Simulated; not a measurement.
# AsP (buckled honeycomb monolayer, one sheet): optical response by level

How does AsP (buckled honeycomb monolayer, one sheet) absorb light if electrons and holes don't interact? The runs, in order: HSE06 for the gap; optics with PBE with spin-orbit coupling on 6×6×1.

Program: the unnamed code. Level of theory: plane waves, PAW; no local fields, no excitons. These are calculated values, not measurements.

6 further runs of the same task are left out: 6 for a known fault of the program.

### 1 The system as given

Symmetry: P3m1, No. 156, trigonal system. The conventional cell has a = 3.433 Å, b = 3.433 Å, c = 26.283 Å, α = 90.00°, β = 90.00°, γ = 120.00°. Around P (site symmetry 3m) lie 3 As at 2.37 Å. As (site symmetry 3m) is surrounded by 3 P at 2.37 Å.

As a file:

```
CELL_PARAMETERS angstrom
3.43350 0.00000 0.00000
-1.71675 2.97350 0.00000
0.00000 0.00000 26.28277
ATOMIC_POSITIONS crystal
P 0.33333 0.66667 0.32231
As 0.66667 0.33333 0.37173
```

The cell was relaxed beforehand with r2SCAN; those runs aren't shown. The cell holds one sheet and vacuum, and is periodic in the plane alone; ε, where given, is a mean over the whole height of the cell, so ε₂ and ε₁ − 1 scale inversely with that height and aren't the sheet's own values.

### 2 A hybrid for the gap

Input file input.yaml:

```yaml
crystal:
  lattice:
    - [3.4334971633, 0.0, 0.0]
    - [-1.7167485816, 2.9734957673, 0.0]
    - [0.0, 0.0, 26.2827734898]
  atoms:
    - { symbol: P, position: [0.3333333333, 0.6666666667, 0.3223085358] }
    - { symbol: As, position: [0.6666666667, 0.3333333333, 0.3717349125] }
  periodic: [true, true, false]
kpoints:
  mp_grid: { grid: [6, 6, 1] }
  band_path:
    path:
      - [0.0, 0.0, 0.0]
      - [0.5, 0.0, 0.0]
      - [0.3333333333, 0.3333333333, 0.0]
      - [0.0, 0.328125, 0.0]
      - [0.3, 0.0, 0.0]
    npoints: 1
hamiltonian:
  xc: hse06
scf:
  occupations: { method: fixed }
  n_extra_bands: 4
output:
  forces: true
  stress: true
  eigenvalues: true
  write_density: true
  write_potential: true
  elf: true
  volumetric_format: npy
```

Standard output:

```text
Warning: output.stress: scf.convergence.dr2_threshold = 1e-7 eV (the SCF's general default) is looser than the 2e-10 eV advised for a printed stress (1e-10 eV for each atom of the cell: 2). What an SCF threshold leaves in a stress goes as its square root, and in the free energy as the threshold itself, and one threshold admits the most on a small cell: of the crystals measured, under no hybrid functional and no lock of the moments, on runs that ended without the residual-converged pass, on stresses that held no estimate of that error, the worst erred by over 100 MPa in a component at 1e-7 eV an atom and by under 5 at 1e-10. Set scf.convergence.dr2_threshold to 2e-10 eV or tighter. The threshold is an SCF's pass mark: one that does not reach it within its budget of iterations ends unconverged, or closes short of it on a stop that the run arms, and scf.convergence.dr2_threshold's page says what that costs each kind of run
Warning: output.stress: scf.exx.energy_threshold = 1e-6 eV is looser than the 2e-8 eV advised for a stress under a hybrid functional (1e-8 eV for each atom of the cell: 2). Every SCF of the exchange loop can meet its threshold on dr2 while the loop round them stops early: no threshold on dr2 bounds what that leaves in the stress. Set scf.exx.energy_threshold to 2e-8 eV or tighter. The threshold is the loop's pass mark: a loop that does not reach it within its budget of cycles ends unconverged, and scf.exx.energy_threshold's page has the law
scf.n_extra_bands = 4 over 10 filled bands (N_el = 20.0): the run solves 14 bands
Engine: dft, x86_64-unknown-linux-gnu
Pseudopotentials: kind: paw
Pseudopotential: P, paw, valence charge 5, recommended cutoff 420 eV (normal), P.paw
Pseudopotential: As, paw, valence charge 15, recommended cutoff 420 eV (normal), As.paw
Functional definition: HSE06
  parameter a = 0.25
  parameter omega = 0.11/bohr
  exchange = pbe_x - a*pbe_x_sr(omega) + a*exact_x_sr(omega)
  correlation = pbe_c
davidson cushion auto → on  (no smearing: the cushion is to keep the highest requested band from converging to the state above it; pin scf.eigensolver.cushion to override)
Crystal: 2 atoms, lattice volume = 268.334 Å³
Basis set: ecut = 420 eV, 5259 PW (Γ), exchange–correlation on 48×48×360 points (8 copies of the dense FFT grid, shifted against one another)
Bands: 14, of which v1, the nominal top of the filled ones, is band 10 counted from 1 (9 counted from 0)
Symmetry: 6 space group operations
Space group: P3m1 (ITA 156), of the structure as read, at distance tolerance 6.4e-5 Å
k-points: 7 of 36 (time reversal used)
Non-local potential: P, projectors of the file, l = 0: 2, l = 1: 2, l = 2: 2
Non-local potential: As, projectors of the file, l = 0: 2, l = 1: 2, l = 2: 3, l = 3: 1
PAW form: soft (Blöchl's): semilocal exchange-correlation on the pseudo side does not see the compensation charge
PAW frozen core: P, regenerated for the run's functional, and the local potential with it (the file was generated under x = pbe(κ = 0.804, μ = 0.2195149727645171), c = pbe(β = 0.06672455060314922))
PAW frozen core: As, regenerated for the run's functional, and the local potential with it (the file was generated under x = pbe(κ = 0.804, μ = 0.2195149727645171), c = pbe(β = 0.06672455060314922))
PAW one-centre angular grid: P, 110 points (default); XC on 64 Gauss nodes
PAW one-centre angular grid: As, 590 points (default); XC on 64 Gauss nodes
Initial density: superposition of atomic densities (neutral atoms: chi_scale 0, normalization atom), corrected by the library's trained network
Initial wavefunctions: pseudopotential atomic-orbital guess
Functional: x = pbe(κ = 0.804, μ = 0.2195149727645171), c = pbe(β = 0.06672455060314922), warm-up for x = pbe(κ = 0.804, μ = 0.2195149727645171) + 0.25 (exact − pbe) at short range (hse, ω = 0.20786987370883472 Å⁻¹), c = pbe(β = 0.06672455060314922); HSE06 as pw.x's `hse` composes it (authors' and Libxc's form: `xc: wpbeh`)
SCF iter   1: F=—  HF=-5611.681211 eV  |F-HF|=—  |Δ(HF+E_count)|=         —  Δρ=1.16e-3  dr2=2.32e-2  ethr=1.77e-3  ⟨swp⟩=14.6  Hψ=537  notcnv=0
preconditioner: auto → none  [insulator: Δε(μ)=1.902 eV  Ē_g=9.798 eV  n_scr=14 (ndim 8)  ℏωp=7.2 eV  f_vac=0.788]
SCF iter   2: F=—  HF=-5611.698043 eV  |F-HF|=—  |Δ(HF+E_count)|=   1.68e-2  Δρ=2.35e-3  dr2=1.43e-1  ethr=1.16e-4  ⟨swp⟩=6.9  Hψ=337  notcnv=0  defer=5
iter 3 solved again at ethr=1.01e-5 eV; its pass at ethr=1.16e-4 eV (dr2=2.03e-3 eV) is discarded
SCF iter   3: F=—  HF=-5611.680596 eV  |F-HF|=—  |Δ(HF+E_count)|=   1.74e-2  Δρ=3.83e-4  dr2=2.05e-3  ethr=1.01e-5  ⟨swp⟩=2.9  Hψ=523  notcnv=0
SCF iter   4: F=-5611.680958 eV  HF=-5611.680881 eV  |F-HF|=7.62e-5  |Δ(HF+E_count)|=   2.85e-4  Δρ=1.13e-4  dr2=3.59e-5  ethr=1.01e-5  ⟨swp⟩=4.4  Hψ=265  notcnv=0  defer=2
SCF 1 stopped early in 4 iterations: F = -5611.680958 eV  dr2 = 3.59e-5
Initial density: handed on by an earlier stage of this run
Initial wavefunctions: those handed on with the density
Functional: x = pbe(κ = 0.804, μ = 0.2195149727645171) + 0.25 (exact − pbe) at short range (hse, ω = 0.20786987370883472 Å⁻¹), c = pbe(β = 0.06672455060314922); HSE06 as pw.x's `hse` composes it (authors' and Libxc's form: `xc: wpbeh`)
Exchange kernel: α = 0.2500, screened, ω = 0.2079 Å⁻¹, Wigner–Seitz truncation, v(0) = 1045.8231 eV·Å³, q-mesh 6×6×1, nearest image of the exchange supercell L = 20.60 Å, pair-density grid 15×15×108, without the augmentation charges, whose exchange is taken in its separable form by FFT convolution over the k-point mesh (sized by the pseudopotential files, 20×20×180 at the most), smooth part of the exact exchange by density-matrix convolution in up to 4.88 GiB of GPU memory as planned if the GPU has room (build and FFT work areas not counted)
Frozen-core exchange: fock
SCF iter   1: F=—  HF=-5613.246973 eV  |F-HF|=—  |Δ(HF+E_count)|=         —  Δρ=2.16e-3  dr2=8.15e-3  ethr=1.80e-6  ⟨swp⟩=13.1  Hψ=623  notcnv=0
preconditioner: auto → none  [insulator: Δε(μ)=2.531 eV  Ē_g=11.113 eV  n_scr=14 (ndim 8)  ℏωp=7.2 eV  f_vac=0.785]
SCF iter   2: F=—  HF=-5613.239110 eV  |F-HF|=—  |Δ(HF+E_count)|=   7.86e-3  Δρ=8.97e-4  dr2=1.71e-3  ethr=1.80e-6  ⟨swp⟩=5.1  Hψ=421  notcnv=0  defer=2
SCF iter   3: F=—  HF=-5613.238828 eV  |F-HF|=—  |Δ(HF+E_count)|=   2.82e-4  Δρ=3.21e-4  dr2=6.17e-4  ethr=1.80e-6  ⟨swp⟩=4.4  Hψ=294  notcnv=0  defer=1
SCF iter   4: F=—  HF=-5613.244135 eV  |F-HF|=—  |Δ(HF+E_count)|=   5.31e-3  Δρ=2.77e-4  dr2=1.22e-4  ethr=5.40e-7  ⟨swp⟩=6.3  Hψ=435  notcnv=0  defer=7
SCF iter   5: F=—  HF=-5613.244074 eV  |F-HF|=—  |Δ(HF+E_count)|=   6.06e-5  Δρ=2.22e-5  dr2=1.23e-5  ethr=5.40e-7  ⟨swp⟩=4.0  Hψ=302  notcnv=0  defer=2
SCF iter   6: F=—  HF=-5613.244160 eV  |F-HF|=—  |Δ(HF+E_count)|=   8.54e-5  Δρ=3.75e-5  dr2=3.12e-6  ethr=5.76e-9  ⟨swp⟩=7.0  Hψ=470  notcnv=0  defer=7
SCF iter   7: F=-5613.244159 eV  HF=-5613.244159 eV  |F-HF|=5.48e-9  |Δ(HF+E_count)|=   1.19e-6  Δρ=2.05e-6  dr2=2.97e-7  ethr=5.76e-9  ⟨swp⟩=4.1  Hψ=295  notcnv=0  defer=3
SCF 2 stopped early in 7 iterations: F = -5613.244159 eV  dr2 = 2.97e-7
  Residual-converged pass: ⟨swp⟩=4.6  Hψ=316  notcnv=0  max |occ|·‖R‖ = 6.7e-6 eV (tolerance 6.7e-6 eV)  dr2=2.96e-7  dr2_onsite=2.39e-9  max |Δocc| = 0.0e0
hybrid outer 1: dexx = +6.312e-3 eV, tail = 5.17e-5 eV
Exchange kernel: α = 0.2500, screened, ω = 0.2079 Å⁻¹, Wigner–Seitz truncation, v(0) = 1045.8231 eV·Å³, q-mesh 6×6×1, nearest image of the exchange supercell L = 20.60 Å, pair-density grid 15×15×108, without the augmentation charges, whose exchange is taken in its separable form by FFT convolution over the k-point mesh (sized by the pseudopotential files, 20×20×180 at the most), smooth part of the exact exchange by density-matrix convolution in up to 4.88 GiB of GPU memory as planned if the GPU has room (build and FFT work areas not counted)
Frozen-core exchange: fock
SCF iter   1: F=—  HF=-5613.244403 eV  |F-HF|=—  |Δ(HF+E_count)|=         —  Δρ=1.86e-5  dr2=1.12e-6  ethr=1.29e-6  ⟨swp⟩=2.6  Hψ=228  notcnv=0
preconditioner: auto → none  [insulator: Δε(μ)=2.584 eV  Ē_g=11.139 eV  n_scr=14 (ndim 8)  ℏωp=7.2 eV  f_vac=0.785]
SCF iter   2: F=—  HF=-5613.244404 eV  |F-HF|=—  |Δ(HF+E_count)|=   6.64e-7  Δρ=6.09e-6  dr2=1.06e-7  ethr=5.30e-9  ⟨swp⟩=5.3  Hψ=396  notcnv=0  defer=3
SCF iter   3: F=—  HF=-5613.244404 eV  |F-HF|=—  |Δ(HF+E_count)|=   2.99e-7  Δρ=3.99e-6  dr2=3.48e-8  ethr=2.84e-10  ⟨swp⟩=6.1  Hψ=363  notcnv=0  defer=6
SCF iter   4: F=—  HF=-5613.244404 eV  |F-HF|=—  |Δ(HF+E_count)|=   5.34e-9  Δρ=1.11e-6  dr2=2.31e-9  ethr=1.38e-10  ⟨swp⟩=4.4  Hψ=257  notcnv=0  defer=5
SCF iter   5: F=-5613.244404 eV  HF=-5613.244404 eV  |F-HF|=1.72e-9  |Δ(HF+E_count)|=   9.17e-9  Δρ=3.24e-7  dr2=9.13e-10  ethr=7.23e-12  ⟨swp⟩=6.0  Hψ=397  notcnv=0  defer=6
SCF 3 converged in 5 iterations: F = -5613.244404 eV  dr2 = 9.13e-10
  Residual-converged pass: ⟨swp⟩=4.3  Hψ=270  notcnv=0  max |occ|·‖R‖ = 4.2e-7 eV (tolerance 4.4e-7 eV)  dr2=9.13e-10  dr2_onsite=1.36e-9  max |Δocc| = 0.0e0
hybrid outer 2: dexx = +4.668e-7 eV, tail = 2.20e-8 eV, Δε = 2.14e-3 eV (about 9.00e-5 eV left of the loop's levels), ΔF = 4.00e-3 eV/Å (tail 7.68e-4)
NSCF: frozen V_eff on 5 k-points
hybrid SCF converged: 2 outer / 12 inner (+4 warm-up), last move |dexx| = 4.67e-7 eV, tail = 2.20e-8 eV
Stability not checked: this state was not tested for a lower state beside it, because the functional holds exact exchange (a hybrid, or Hartree-Fock), whose exchange loop this test does not read (fock_operator; see scf.lower_state_search)
Free energy (F): -5613.244404 eV
Frozen-core exchange: fock
Harris-Foulkes:  -5613.244404 eV  (|F-HF|=1.72e-9)
Internal energy: -5613.244404 eV  (E = F + TS)
E sigma→0 (E₀):  -5613.244404 eV
Fermi energy:    -6.353026 eV
--- Per-component energies (eV) ---
  E_band       = -567.631245
  E_kinetic    = 170.110307
  E_local      = -22103.771138  (includes V_loc(G=0)·N_el)
  E_nonlocal   = -637.407521
  E_hartree    = 10982.477020
  E_xc         = -113.215525
  E_vxc        = -111.737372  (∫ρ·V_xc dr)
  E_exx        = -68.967677  (= α·E_x^exact, valence–valence)
  E_paw        = -2361.676166  (= ΣΔE_a)
  E_vpaw       = 288.154974  (= ΣTr[D̂ρ^β])
  E_aug_tail   = 0.000011  (compensation charges beyond the density's cutoff)
  E_ewald      = 8520.042181
  E_core_change = -0.835896  (= ΣΔE_core)
  E_smearing   = -0.000000  (= −TS)
  E_closure    = -0.000000  (closes the sum)
  Σ components = -5613.244404   (vs F -5613.244404, Δ=9.09e-13)
--- Forces (eV/Å), atoms counted from 1 ---
  atom   1  P     -0.00000000    -0.00000000     0.13023363
  atom   2  As     0.00000000     0.00000000    -0.13034768
  max |Σ_I F_I| component: 1.14e-4 eV/Å
--- 2D stress c σ (N/m, compression-positive) ---
       -0.247809      -0.000000       0.000000
       -0.000000      -0.247809       0.000000
        0.000000       0.000000       0.000000
  P = ½ c Tr σ = -0.2478 N/m
--- Band table (eV; the first three rows and the last of 7) ---
  k-point 0: bands = ["-44.8048", "-44.8048", "-44.7383", "-44.7383", "-44.7131", "-21.5671", "-13.6459", "-6.7485", "-6.3530", "-6.3530", "-2.5970", "-1.6185", "-1.6185", "-0.6330"]
  k-point 1: bands = ["-44.8051", "-44.8027", "-44.7394", "-44.7386", "-44.7119", "-21.1148", "-13.4970", "-8.8947", "-7.1377", "-6.5519", "-2.8680", "-0.7504", "-0.5792", "0.0189"]
  k-point 2: bands = ["-44.8056", "-44.7984", "-44.7414", "-44.7391", "-44.7094", "-19.8181", "-14.3958", "-10.5252", "-8.1841", "-6.8116", "-3.7691", "-1.3519", "-0.2036", "1.1074"]
  k-point 6: bands = ["-44.8018", "-44.7992", "-44.7412", "-44.7412", "-44.7077", "-17.2886", "-16.8170", "-11.6094", "-8.3385", "-8.3187", "-3.3987", "-0.2435", "-0.0752", "2.9127"]
  the weakly bound empty levels are not read free of the cell's end (exact_exchange)
```

Wall time 28 s (1 × NVIDIA H100 80GB HBM3 with 2 threads of AMD EPYC 7R13 (Zen 3), shared host); peak host memory 2.5 GiB.

HSE06 puts the least direct gap over the mesh and the named points at 2.900 eV, and the least gap at 2.584 eV.

(Continued in part 2 of 2.)
